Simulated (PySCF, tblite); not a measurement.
**C6H12BF2N: geometry, infrared bands and NMR shifts**

Wanted: the infrared bands and NMR shifts of C6H12BF2N (`C[N+]1(C)[BH2-]C(C(F)F)=CC1`), by calculation.

The runs use tblite 0.8.0 and PySCF 2.14.0, with density-fitted response routines of our own; the level of theory stands in each step. All values are computed, except where a source is named. Atoms count from 0, in the outputs and in this text.

## Step 1: The starting structure

22 atoms, charge 0, multiplicity 1; geometry from: force field or distance geometry start.

Bonds of the start (Å): C0–N1 1.44, N1–C2 1.46, N1–B3 1.52, B3–C4 1.56, C4–C5 1.48, C5–F6 1.38, C5–F7 1.37, C4–C8 1.33, C8–C9 1.49, C9–N1 1.43, C0–H10 1.10, C0–H11 1.12, C0–H12 1.12, C2–H13 1.11, C2–H14 1.10, C2–H15 1.12, B3–H16 1.20, B3–H17 1.22, C5–H18 1.11, C8–H19 1.09, C9–H20 1.11, C9–H21 1.11.

## Step 2: Relaxing the molecule with GFN2-xTB

Job settings and geometry (Å):

```
{"job": {"kind": "relax", "xc": "GFN2-xTB", "basis": "xTB"}, "charge": 0, "multiplicity": 1}
C     -1.509200     1.358100     0.171700
N     -0.939000     0.044400     0.027400
C     -1.865500    -1.016500     0.411500
B      0.256400    -0.058600     0.964100
C      1.450700    -0.053100    -0.042900
C      2.887700     0.056600     0.287500
F      3.168400    -1.032700     1.083900
F      3.247700     1.265500     0.825700
C      1.011900    -0.154400    -1.299100
C     -0.476100    -0.243700    -1.296500
H     -0.723300     2.119100     0.322400
H     -2.005900     1.611300    -0.794500
H     -2.222300     1.453500     1.035900
H     -2.200300    -0.878600     1.461200
H     -1.299500    -1.949200     0.316100
H     -2.739600    -1.084900    -0.279000
H      0.325100     0.841400     1.750900
H      0.201100    -1.127500     1.543100
H      3.490800    -0.072800    -0.639800
H      1.611000    -0.165600    -2.213200
H     -0.722700    -1.288300    -1.575300
H     -0.957800     0.395700    -2.062000
```

Started as:

```sh
OMP_NUM_THREADS=1 python probes_run.py task.json out
```

The driver reads the jobs from task.json and runs them one after another.

Log:

```text
step      E/eV     max force
  0    -885.99976    2.908
  1    -886.28852    1.329
  2    -886.40219    0.846
  3    -886.47111    0.620
  4    -886.53260    0.512
  5    -886.56408    0.380
  6    -886.58369    0.309
  7    -886.60570    0.294
  8    -886.62223    0.301
  9    -886.63614    0.292
 10    -886.64544    0.206
 11    -886.65325    0.244
 12    -886.66130    0.250
 13    -886.67018    0.240
 14    -886.68026    0.290
 15    -886.69035    0.235
 16    -886.69823    0.178
 17    -886.70323    0.137
 18    -886.70669    0.122
 19    -886.71026    0.123
 20    -886.71460    0.142
 21    -886.71953    0.152
 22    -886.72427    0.144
 23    -886.72833    0.151
 24    -886.73177    0.148
 25    -886.73509    0.142
 26    -886.73860    0.137
 27    -886.74206    0.125
 28    -886.74514    0.116
 29    -886.74776    0.106
 30    -886.74995    0.114
 31    -886.75166    0.087
 32    -886.75291    0.069
 33    -886.75386    0.076
 34    -886.75463    0.066
 35    -886.75544    0.068
 36    -886.75625    0.062
 37    -886.75712    0.056
 38    -886.75752    0.051
 39    -886.75810    0.063
 40    -886.75862    0.061
 41    -886.75935    0.062
 42    -886.76012    0.066
 43    -886.76089    0.060
 44    -886.76156    0.052
 45    -886.76218    0.055
 46    -886.76277    0.049
 47    -886.76334    0.058
 48    -886.76387    0.054
 49    -886.76445    0.058
 50    -886.76511    0.072
 51    -886.76586    0.068
 52    -886.76661    0.058
 53    -886.76736    0.069
 54    -886.76820    0.078
 55    -886.76931    0.087
 56    -886.77081    0.088
 57    -886.77268    0.090
 58    -886.77481    0.094
 59    -886.77691    0.095
 60    -886.77866    0.087
 61    -886.78001    0.081
 62    -886.78123    0.079
 63    -886.78255    0.086
 64    -886.78402    0.141
 65    -886.78551    0.112
 66    -886.78700    0.080
 67    -886.78829    0.061
 68    -886.78906    0.074
 69    -886.79018    0.080
 70    -886.79148    0.084
 71    -886.79289    0.075
 72    -886.79423    0.069
 73    -886.79547    0.095
 74    -886.79655    0.083
 75    -886.79729    0.054
 76    -886.79772    0.038
 77    -886.79799    0.037
 78    -886.79821    0.029
 79    -886.79840    0.036
 80    -886.79856    0.034
 81    -886.79869    0.024
 82    -886.79883    0.030
 83    -886.79900    0.035
 84    -886.79917    0.037
 85    -886.79933    0.033
 86    -886.79949    0.033
 87    -886.79969    0.036
 88    -886.79990    0.029
 89    -886.80006    0.026
 90    -886.80014    0.020
 91    -886.80020    0.020
 92    -886.80026    0.018
 93    -886.80030    0.014
 94    -886.80033    0.008
```

Relaxation path: (not every step is listed)

```
step  energy from step 0 (eV)  largest force (eV/Å)
   0                   0.0000                2.9075
   1                  -0.2888                1.3292
   2                  -0.4024                0.8457
   3                  -0.4713                0.6198
   4                  -0.5328                0.5123
   5                  -0.5643                0.3800
   6                  -0.5839                0.3092
   7                  -0.6059                0.2943
   8                  -0.6225                0.3006
  16                  -0.6985                0.1783
  24                  -0.7320                0.1479
  32                  -0.7532                0.0686
  40                  -0.7589                0.0613
  48                  -0.7641                0.0539
  56                  -0.7710                0.0877
  64                  -0.7843                0.1409
  72                  -0.7945                0.0694
  80                  -0.7988                0.0341
  88                  -0.8001                0.0289
  89                  -0.8003                0.0257
  90                  -0.8004                0.0196
  91                  -0.8004                0.0201
  92                  -0.8005                0.0180
  93                  -0.8005                0.0136
  94                  -0.8006                0.0084
```

Distances of close pairs at the start and the end, largest changes first:

```
  bond  before (Å)  after (Å)  change (Å)
 N1–B3       1.522      1.661      +0.138
 N1–C9       1.432      1.476      +0.044
 B3–C4       1.562      1.606      +0.044
C0–H12       1.124      1.087      -0.037
B3–H17       1.217      1.188      -0.029
C2–H13       1.110      1.088      -0.022
C2–H15       1.116      1.094      -0.022
 C0–N1       1.439      1.461      +0.022
```

The final coordinates are the input of the step that follows.

## Step 3: Harmonic vibrations with GFN2-xTB

Job settings and geometry (Å):

```
{"job": {"kind": "ir", "xc": "GFN2-xTB", "basis": "xTB"}, "charge": 0, "multiplicity": 1}
C     -1.306439     1.323688     0.098003
N     -0.965518    -0.096437     0.045942
C     -2.138758    -0.888298     0.392013
B      0.329746    -0.374314     1.047182
C      1.481242    -0.056375    -0.026242
C      2.913141     0.246377     0.260410
F      3.471849    -0.675844     1.087320
F      3.039049     1.444042     0.905412
C      1.004618    -0.085918    -1.265169
C     -0.457003    -0.421609    -1.300643
H     -0.426859     1.910362    -0.155888
H     -2.115230     1.558217    -0.599985
H     -1.616649     1.586881     1.106296
H     -2.464547    -0.627187     1.396830
H     -1.883086    -1.945285     0.381242
H     -2.958042    -0.706391    -0.309417
H      0.260966     0.358662     1.973528
H      0.314640    -1.525518     1.341433
H      3.550029     0.303310    -0.641043
H      1.547365     0.069129    -2.186207
H     -0.579544    -1.495964    -1.475351
H     -1.011381     0.117858    -2.076516
```

Log:

```text
mode    cm-1     km/mol
  1      22.6      0.37
  2      73.1      2.84
  3     147.6      2.81
  4     166.0      0.18
  5     239.5      0.08
  6     255.7      0.40
  7     284.2      1.41
  8     320.4      3.75
  9     325.1      0.80
 10     376.1      6.65
 11     425.7      1.11
 12     439.6      1.81
 13     486.7      1.85
 14     514.3      5.69
 15     585.9     11.06
 16     619.4     35.78
 17     679.6     19.95
 18     780.0     12.86
 19     783.8     12.89
 20     855.8     20.24
 21     900.7     21.05
 22     934.5      2.60
 23     964.2      6.22
 24     989.7    172.96
 25    1024.2      9.92
 26    1028.6      5.77
 27    1032.6    125.39
 28    1056.5     51.97
 29    1065.1     27.48
 30    1088.0      7.37
 31    1132.9     10.05
 32    1178.1      8.12
 33    1200.7     26.57
 34    1221.2     44.63
 35    1238.6     52.22
 36    1254.9     23.31
 37    1264.2      8.33
 38    1268.5     13.73
 39    1294.2     30.31
 40    1313.1      0.65
 41    1404.9      3.24
 42    1422.6      2.52
 43    1455.9      0.80
 44    1471.7      2.22
 45    1477.8      7.69
 46    1478.9      6.57
 47    1493.4     14.77
 48    1688.2      4.40
 49    2477.7    177.21
 50    2526.3    171.85
 51    2834.4     72.40
 52    2916.5     31.28
 53    2938.0     36.36
 54    2958.0     16.95
 55    2962.0     77.49
 56    3035.8      6.12
 57    3042.9      8.74
 58    3044.1     13.95
 59    3048.8     13.01
 60    3060.9     61.67
```

The strongest bands and the atoms that carry them (share of the mass-weighted mode):

```
cm⁻¹  km/mol                       atoms
 990   173.0            C5 61 %, F7 23 %
1033   125.4            C5 34 %, F6 17 %
1239    52.2  C4 33 %, H19 18 %, C5 16 %
2478   177.2                    H17 92 %
2526   171.8                    H16 92 %
2834    72.4                    H18 94 %
2962    77.5          H15 77 %, H11 15 %
3061    61.7                    H19 92 %
```

## Step 4: NMR shieldings: PBE0/pcSseg-1

Settings changed since step 3:

```diff
@@ -1,2 +1,2 @@
-{"job": {"kind": "ir", "xc": "GFN2-xTB", "basis": "xTB"}, "charge": 0, "multiplicity": 1}
+{"job": {"kind": "nmr", "xc": "PBE0", "basis": "pcSseg-1"}, "charge": 0, "multiplicity": 1}
 C     -1.306439     1.323688     0.098003
```

Method: GIAO PBE0/pcSseg-1 NMR shielding, non-relativistic, gas phase.

Log:

```text
coarse grid: 18280 points
cycle   1  E = -514.3112127268  dE =  1.404e+00  |g| = 7.844e-01  |ddm| = 4.034e+00
cycle   2  E = -514.2447994208  dE =  6.641e-02  |g| = 1.051e+00  |ddm| = 1.394e+00
cycle   3  E = -514.4368119709  dE = -1.920e-01  |g| = 8.150e-02  |ddm| = 7.682e-01
cycle   4  E = -514.4379129594  dE = -1.101e-03  |g| = 4.309e-02  |ddm| = 1.096e-01
cycle   5  E = -514.4383196902  dE = -4.067e-04  |g| = 1.039e-02  |ddm| = 4.840e-02
cycle   6  E = -514.4383423850  dE = -2.269e-05  |g| = 5.252e-03  |ddm| = 1.504e-02
cycle   7  E = -514.4383487747  dE = -6.390e-06  |g| = 8.149e-04  |ddm| = 5.089e-03
final grid: 177120 points
cycle   8  E = -514.5094332954  dE = -8.290e-05  |g| = 1.051e-02  |ddm| = 4.863e-02
cycle   9  E = -514.5094221413  dE =  1.115e-05  |g| = 1.315e-02  |ddm| = 2.264e-02
cycle  10  E = -514.5094604642  dE = -3.832e-05  |g| = 1.479e-03  |ddm| = 1.243e-02
cycle  11  E = -514.5094608246  dE = -3.604e-07  |g| = 3.418e-04  |ddm| = 1.131e-03
cycle  12  E = -514.5094608432  dE = -1.851e-08  |g| = 1.497e-04  |ddm| = 3.672e-04
cycle  13  E = -514.5094608482  dE = -5.089e-09  |g| = 4.437e-05  |ddm| = 1.799e-04
cycle  14  E = -514.5094608487  dE = -4.513e-10  |g| = 1.106e-05  |ddm| = 4.451e-05
converged SCF energy = -514.5094608487

GIAO shielding tensors (ppm)
atom      isotropic    diamagn.    paramagn.     s11        s22        s33       span
  0 C      135.897     248.514    -112.617     96.857    125.364    185.469     88.612
  1 N      201.625     322.006    -120.381    175.926    199.633    229.316     53.390
  2 C      135.621     245.449    -109.829    105.684    118.458    182.721     77.037
  3 B      107.993     189.086     -81.093     87.834     95.890    140.256     52.422
  4 C       14.992     264.449    -249.457    -96.000     -1.256    142.232    238.232
  5 C       63.900     234.641    -170.742     50.576     68.813     72.310     21.734
  6 F      300.669     470.249    -169.580    202.754    336.735    362.518    159.765
  7 F      291.888     472.452    -180.565    183.893    333.059    358.711    174.818
  8 C       59.279     257.120    -197.841    -42.097     87.374    132.562    174.659
  9 C      116.455     251.662    -135.207     84.128    106.933    158.304     74.176
 10 H       28.376      31.664      -3.288     23.777     28.171     33.180      9.402
 11 H       29.833      30.861      -1.028     26.006     27.140     36.352     10.347
 12 H       29.146      30.892      -1.746     25.214     26.924     35.298     10.084
 13 H       28.821      29.277      -0.456     24.880     26.166     35.417     10.538
 14 H       28.727      29.787      -1.060     24.661     26.787     34.732     10.071
 15 H       29.308      29.122       0.186     25.414     26.512     35.999     10.585
 16 H       28.927      32.951      -4.024     25.091     28.415     33.274      8.183
 17 H       28.698      32.481      -3.783     24.798     28.592     32.702      7.904
 18 H       25.169      26.897      -1.728     23.348     24.248     27.910      4.562
 19 H       26.069      33.833      -7.764     24.344     24.917     28.945      4.601
 20 H       27.871      32.202      -4.332     23.781     27.224     32.607      8.825
 21 H       28.575      32.520      -3.945     24.754     27.087     33.884      9.130
```

It took 2.2 min on 1 thread of Intel Xeon at 2.50GHz, shared host; peak memory 1.1 GiB.

The references, computed at this level on geometries of the same kind, shield at (ppm): 1H TMS 31.72, 13C TMS 186.9, 19F CFCl3 170.9, 15N NH3 267.7, 11B BF3·OEt2 100.1. Their shielding less the atom's gives the shift. The references are single molecules in the gas phase, so shifts against H2O, NH3, PH3, H3PO4 or CFCl3 are not on the usual liquid scales and can be off by tens of ppm. Atoms listed in one row are averaged.

```
                       atoms                                               environment  σ (ppm)  δ (ppm)  δ scaled to CDCl3
                          C4                           fully substituted alkene carbon     15.0    171.9              165.9
                          C8                                                 alkene CH     59.3    127.6              122.7
                          C5                              allylic sp3 CH bonded to 2 F     63.9    123.0              118.2
                          C9                               allylic sp3 CH2 bonded to N    116.5     70.5               66.9
                      C0, C2                                 methyl carbon bonded to N    135.8     51.2               48.0
                         H18               hydrogen on an allylic sp3 CH bonded to 2 F    25.17     6.55               6.28
                         H19                                  hydrogen on an alkene CH    26.07     5.65               5.43
                    H20, H21                hydrogen on an allylic sp3 CH2 bonded to N    28.22     3.49               3.40
                    H16, H17  hydrogen on a boron bonded to C, N, in a 5-membered ring    28.81     2.90                  –
H10, H11, H12, H13, H14, H15                   hydrogen on a methyl carbon bonded to N    29.04     2.68               2.63
                          N1                          donor nitrogen of a Lewis adduct    201.6     66.1                  –
                          B3           boron bonded to C, N, 2 H, in a 5-membered ring    108.0     -7.9                  –
                      F6, F7                                   fluorine of a CF2 group    296.3   -125.3                  –
```

The scaled column applies a straight-line fit of computed shieldings to shifts measured in CDCl3, and one for carbons that bear F (root-mean-square error 0.16 ppm for H, 1.9 ppm for C).

Charges from the same density, by scheme (e):

```
 atoms  Mulliken    IAO  Hirshfeld  ESP fit
C0, C2     -0.08  -0.30      -0.05    -0.47
    N1     -0.69  -0.01       0.05     0.11
    B3      0.18  -0.24      -0.04     0.18
    C4     -0.35  -0.11      -0.08    -0.17
    C5      0.59   0.45       0.14     0.33
F6, F7     -0.31  -0.31      -0.12    -0.21
    C8     -0.20  -0.19      -0.07    -0.26
    C9      0.05  -0.16      -0.01     0.03
```

Mayer bond orders: C0–N1 0.91, N1–C2 0.92, N1–B3 0.57, B3–C4 0.78, C4–C5 1.05, C5–F6 0.94, C5–F7 0.94, C4–C8 1.82, C8–C9 1.05, C9–N1 0.88.

Ring of atoms N1, B3, C4, C8, C9: NICS(0) -3.1, NICS(1) -2.8, NICS(1)zz -2.1 ppm (means of both faces; NICS(1) differs between them: -4.0 and -1.7).

## Step 5: Results

```
                                                                 quantity                                value
                                strongest single infrared mode (GFN2-xTB)                2478 cm⁻¹, 177 km/mol
                                             zero-point energy (GFN2-xTB)                       110.9 kcal/mol
  13C shifts against TMS (PBE0/pcSseg-1, means over atoms taken as alike)  171.9, 127.6, 123.0, 70.5, 51.2 ppm
   1H shifts against TMS (PBE0/pcSseg-1, means over atoms taken as alike)     6.55, 5.65, 3.49, 2.90, 2.68 ppm
                                   15N shifts against NH3 (PBE0/pcSseg-1)                             66.1 ppm
                              11B shifts against BF3·OEt2 (PBE0/pcSseg-1)                             -7.9 ppm
19F shifts against CFCl3 (PBE0/pcSseg-1, means over atoms taken as alike)                           -125.3 ppm
```

What this shows: Relaxing lowered the energy by 0.801 eV in 94 steps; the close pair that moved most is N1–B3, from 1.522 to 1.661 Å. All 60 modes are real, so the xTB geometry is a minimum. The strongest single mode, at 2478 cm⁻¹, moves mainly H17. Unscaled tight-binding wavenumbers are off by several per cent, some by more. Its intensities can rank the bands wrongly. The most deshielded hydrogen is H18 (hydrogen on an allylic sp3 CH bonded to 2 F), at 6.55 ppm: its carbon carries F, hence the downfield position. At PBE0/pcSseg-1: The largest span, 238 ppm, is at C4, where the paramagnetic term is -249 ppm.
